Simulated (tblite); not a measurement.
# C2H6FN (SMILES CNCF) at GFN1-xTB

Aim: the electronic atomisation energy of C2H6FN at GFN1-xTB, from 5 runs. 

The results are computed with tblite 0.8.0.

15 further runs of the same task are left out: 15 set aside as unsound or not needed.

**1. The system as given**

The species is C2H6FN (10 atoms), meant as a singlet with charge 0. SMILES: `CNCF`. The shape was relaxed beforehand at GFN1-xTB. This is one conformer, not always the lowest.

Bond lengths: C1–N2 1.467 Å, N2–C3 1.423 Å, C3–F4 1.387 Å, C1–H5 1.095 Å, C1–H6 1.091 Å, C1–H7 1.090 Å, N2–H8 1.019 Å, C3–H9 1.095 Å, C3–H10 1.095 Å. Some angles: C1–N2–C3 112.4°, N2–C3–F4 110.3°, C1–N2–H8 108.1°, C3–N2–H8 108.0°, N2–C1–H5 111.4°, N2–C1–H6 109.2°, N2–C1–H7 108.2°, N2–C3–H9 111.5°, N2–C3–H10 110.4°, F4–C3–H9 106.7°.

**2. Vibrational wavenumbers at GFN1-xTB**

The input, molecule.xyz:

```xyz
10

C     -0.748861     0.922104     0.264785
N      0.604676     0.420393     0.003936
C      0.660464    -1.001181    -0.016806
F     -0.105634    -1.496745    -1.061131
H     -1.458916     0.566943    -0.489431
H     -1.071799     0.588496     1.251695
H     -0.717490     2.011550     0.249751
H      0.897380     0.759542    -0.911183
H      0.253641    -1.431640     0.903905
H      1.686541    -1.339463    -0.195521
```

The input, xtb_job.py:

```python
"""GFN1-xTB harmonic vibrations"""
import json
import numpy as np
from tblite.interface import Calculator
from tblite.interface import symbols_to_numbers
from ase.data import atomic_masses

symbols = list(map(str, np.loadtxt("molecule.xyz", skiprows=2, usecols=0, dtype=str, ndmin=1)))
numbers = np.array(symbols_to_numbers(symbols))
positions = np.loadtxt("molecule.xyz", skiprows=2, usecols=(1, 2, 3), ndmin=2) / 0.52917721

calc = Calculator("GFN1-xTB", numbers, positions, charge=0, uhf=0)
calc.set("verbosity", 0)
calc.set("accuracy", 0.01)
sp = calc.singlepoint()
h = 0.005  # bohr
n = positions.size
H, D = np.zeros((n, n)), np.zeros((n, 3))
for a in range(n):
    g, d = [], []
    for sign in (1, -1):
        x = positions.ravel().copy()
        x[a] += sign * h
        calc.update(x.reshape(-1, 3))
        y = calc.singlepoint()
        g.append(y.get('gradient').ravel())
        d.append(y.get('dipole'))
    H[a], D[a] = (g[0] - g[1]) / (2 * h), (d[0] - d[1]) / (2 * h)
mass = np.repeat(atomic_masses[numbers], 3)
H = (H + H.T) / 2 / np.sqrt(np.outer(mass, mass))
# project out translations and rotations
com = positions - atomic_masses[numbers] @ positions / atomic_masses[numbers].sum()
T = [np.tile(v, len(numbers)) for v in np.eye(3)] + [np.cross(com, v).ravel() for v in np.eye(3)]
U, sv, _ = np.linalg.svd((np.array(T) * np.sqrt(mass)).T)
Q = U[:, (sv > 1e-3 * sv.max()).sum():]
w, V = np.linalg.eigh(Q.T @ H @ Q)
freq = np.sign(w) * np.sqrt(np.abs(w)) * 5140.487
inten = (((Q @ V).T / np.sqrt(mass)) @ D) ** 2
inten = inten.sum(axis=1) * 974.88
print(f"E = {sp.get('energy'):.8f} Eh, max gradient {np.abs(sp.get('gradient')).max():.2e} Eh/bohr")
print("mode   frequency/cm^-1   IR/(km/mol)")
for i, (v, s) in enumerate(zip(freq, inten), 1):
    print(f"{i:4d} {v:14.2f} {s:14.3f}")
zpe = freq[freq > 0].sum() / 2 / 219474.63
print(f"imaginary modes: {(freq < -10).sum()}, zero-point energy {zpe:.6f} Eh = {zpe * 27.211386:.4f} eV")
out = {k: np.asarray(sp.get(k)).tolist() for k in ("energy", "gradient", "charges", "dipole", "orbital-energies", "orbital-occupations")}
out.update(symbols=symbols, positions=(positions * 0.529177210903).tolist(), frequencies=freq.tolist(), intensities=inten.tolist(), zpe=zpe)
json.dump(out, open("results.json", "w"))
```

Run with:

```bash
$ python xtb_job.py
```

Standard output:

```text
E = -15.80381426 Eh, max gradient 2.99e-05 Eh/bohr
mode   frequency/cm^-1   IR/(km/mol)
   1         133.04          8.895
   2         181.11          4.431
   3         332.09         28.811
   4         506.15         17.367
   5         819.34        151.581
   6         933.99         99.744
   7         966.80         80.025
   8         998.27         21.466
   9        1136.62         19.145
  10        1148.87         24.581
  11        1187.45          6.192
  12        1258.36          3.397
  13        1324.73         12.688
  14        1392.35          0.928
  15        1409.88         57.410
  16        1437.34          2.350
  17        1471.08          7.973
  18        1472.35         14.115
  19        2998.04         27.408
  20        3001.12         19.604
  21        3029.97         27.024
  22        3056.31         15.904
  23        3084.34         19.248
  24        3410.52          3.603
imaginary modes: 0, zero-point energy 0.083586 Eh = 2.2745 eV
```

Wall time 0.9 s (1 thread of Intel Xeon at 2.70GHz, shared host).

**3. The C atom: the energy at GFN1-xTB**

The input, script.py:

```python
# GFN1-xTB single point with ASE
import json
import numpy as np
from ase import Atom, Atoms
from tblite.ase import TBLite
from ase.units import Debye

mol = Atoms([
    Atom("C", (0.000000, 0.000000, 0.000000)),
])
start = mol.get_positions()

mol.calc = TBLite(
    method="GFN1-xTB",
    charge=0,
    multiplicity=3,
    accuracy=0.1,
    spin_polarization=1.0,
    verbosity=0,
)
print(f"Energy: {mol.get_potential_energy():.6f} eV")
print(f"Dipole: {np.linalg.norm(mol.get_dipole_moment()) / Debye:.4f} D")
for a, q in zip(mol, mol.get_charges()):
    print(f"{a.symbol}{a.index + 1} {q:+.4f}")
json.dump(dict(energy=mol.get_potential_energy(), forces=mol.get_forces().tolist(), dipole=mol.get_dipole_moment().tolist(), charges=mol.get_charges().tolist(),
               symbols=mol.get_chemical_symbols(), start=start.tolist(), final=mol.positions.tolist()), open("results.json", "w"))
```

Run the same way, it converges to -1.78467 Eh (log not shown).

**4. The F atom: a single-point energy at GFN1-xTB**

The input, start.xyz:

```xyz
1

F      0.000000     0.000000     0.000000
```

The input, run.py:

```python
# GFN1-xTB single point with ASE
import json
import numpy as np
from ase.io import read
from tblite.ase import TBLite
from ase.units import Hartree
from ase.units import Debye

system = read("start.xyz")
start = system.get_positions()

system.calc = TBLite(
    method="GFN1-xTB",
    multiplicity=2,
    accuracy=0.1,
    spin_polarization=1.0,
)
print(f"E: {system.get_potential_energy() / Hartree:.6f} Eh")
print(f"Dipole: {np.linalg.norm(system.get_dipole_moment()) / Debye:.4f} D")
print("Charges:", np.round(system.get_charges(), 4))
json.dump(dict(energy=system.get_potential_energy(), forces=system.get_forces().tolist(), dipole=system.get_dipole_moment().tolist(), charges=system.get_charges().tolist(),
               symbols=system.get_chemical_symbols(), start=start.tolist(), final=system.positions.tolist()), open("results.json", "w"))
```

Run the same way, it converges to -5.01191 Eh (log not shown).

**5. The H atom: the energy at GFN1-xTB**

The input, xtb_job.py:

```python
# GFN1-xTB single point
import json
import numpy as np
from tblite.interface import Calculator
from tblite.interface import symbols_to_numbers

geometry = """
H      0.000000     0.000000     0.000000
"""
lines = [l.split() for l in geometry.strip().splitlines()]
symbols = [l[0] for l in lines]
numbers = np.array(symbols_to_numbers(symbols))
positions = np.array([l[1:4] for l in lines], float) / 0.52917721

calc = Calculator("GFN1-xTB", numbers, positions, charge=0, uhf=1)
calc.set("accuracy", 0.1)
calc.add("spin-polarization", 1.0)
result = calc.singlepoint()

print(f"Energy: {result.get('energy') * 27.211386:.8f} eV")
eps = np.atleast_2d(result.get("orbital-energies")) * 27.211386
occ = np.atleast_2d(result.get("orbital-occupations"))
filled = occ.sum(axis=0) if eps.shape[0] == 1 else occ[0]
homo = np.nonzero(filled > 0.5)[0].max()
print(f"HOMO {eps[0, homo]:.4f} eV")
if homo + 1 < eps.shape[1]:
    print(f"LUMO {eps[0, homo + 1]:.4f} eV, gap {eps[0, homo + 1] - eps[0, homo]:.4f} eV")
mu = result.get("dipole") * 2.541746
print(f"Dipole moment: {np.linalg.norm(mu):.4f} D, components " + " ".join(f"{c:.4f}" for c in mu))
q = result.get("charges")
print("Charges:", " ".join(f"{s}{i + 1}={c:+.4f}" for i, (s, c) in enumerate(zip(symbols, q))))
out = {k: np.asarray(result.get(k)).tolist() for k in ("energy", "gradient", "charges", "dipole", "orbital-energies", "orbital-occupations")}
out.update(symbols=symbols, positions=(positions * 0.529177210903).tolist())
json.dump(out, open("results.json", "w"))
```

Run the same way, it converges to -0.43724 Eh (log not shown).

**6. The N atom: a single-point energy at GFN1-xTB**

The input, job.py:

```python
"""GFN1-xTB single point"""
import json
import numpy as np
from tblite.interface import Calculator

symbols = ["N"]
numbers = np.array([7])
positions = np.array([  # bohr
    [0.000000, 0.000000, 0.000000],
])

calculator = Calculator("GFN1-xTB", numbers, positions, charge=0, uhf=3)
calculator.set("accuracy", 0.1)
calculator.add("spin-polarization", 1.0)
result = calculator.singlepoint()

print(f"Total energy: {result.get('energy') * 27.211386:.8f} eV")
eps = np.atleast_2d(result.get("orbital-energies")) * 27.211386
occ = np.atleast_2d(result.get("orbital-occupations"))
filled = occ.sum(axis=0) if eps.shape[0] == 1 else occ[0]
homo = np.nonzero(filled > 0.5)[0].max()
print("  MO   occupation   energy/eV")
for i in range(max(0, homo - 4), min(eps.shape[1], homo + 5)):
    print(f"{i + 1:4d} {filled[i]:10.4f} {eps[0, i]:12.4f}")
mu = result.get("dipole") * 2.541746
print(f"|mu|: {np.linalg.norm(mu):.4f} D, components " + " ".join(f"{c:.4f}" for c in mu))
q = result.get("charges")
print("Charges:", " ".join(f"{s}{i + 1}={c:+.4f}" for i, (s, c) in enumerate(zip(symbols, q))))
out = {k: np.asarray(result.get(k)).tolist() for k in ("energy", "gradient", "charges", "dipole", "orbital-energies", "orbital-occupations")}
out.update(symbols=symbols, positions=(positions * 0.529177210903).tolist())
json.dump(out, open("results.json", "w"))
```

Run the same way, it converges to -3.00978 Eh (log not shown).

**7. What came out**

At GFN1-xTB:

```
                                     quantity         value
                       molecule: total energy  -15.80381 Eh
                      molecule: dipole moment        0.85 D
                        molecule: HOMO energy     -11.44 eV
                        molecule: LUMO energy      -3.64 eV
                      molecule: HOMO–LUMO gap       7.80 eV
           molecule: largest force on an atom    0.002 eV/Å
         molecule: lowest harmonic wavenumber      133 cm⁻¹
        molecule: highest harmonic wavenumber     3411 cm⁻¹
                  molecule: zero-point energy  219.5 kJ/mol
                         C atom: total energy   -1.78467 Eh
                        C atom: dipole moment        0.00 D
             C atom: largest force on an atom    0.000 eV/Å
                         F atom: total energy   -5.01191 Eh
                        F atom: dipole moment        0.00 D
             F atom: largest force on an atom    0.000 eV/Å
                         H atom: total energy   -0.43724 Eh
                        H atom: dipole moment        0.00 D
H atom: HOMO energy (as the program lists it)     -12.87 eV
             H atom: largest force on an atom    0.000 eV/Å
                         N atom: total energy   -3.00978 Eh
                        N atom: dipole moment        0.00 D
N atom: HOMO energy (as the program lists it)     -14.97 eV
             N atom: largest force on an atom    0.000 eV/Å
                electronic atomisation energy     43.248 eV
```

What this shows: Taking the molecule apart into free atoms costs 43.25 eV (4173 kJ/mol), before zero-point energy and without spin-orbit coupling. Tight-binding and semi-empirical models aren't fitted to free atoms, so this value can be far from the true one. All 24 modes (molecule) are real, so the shape is a minimum at this level.
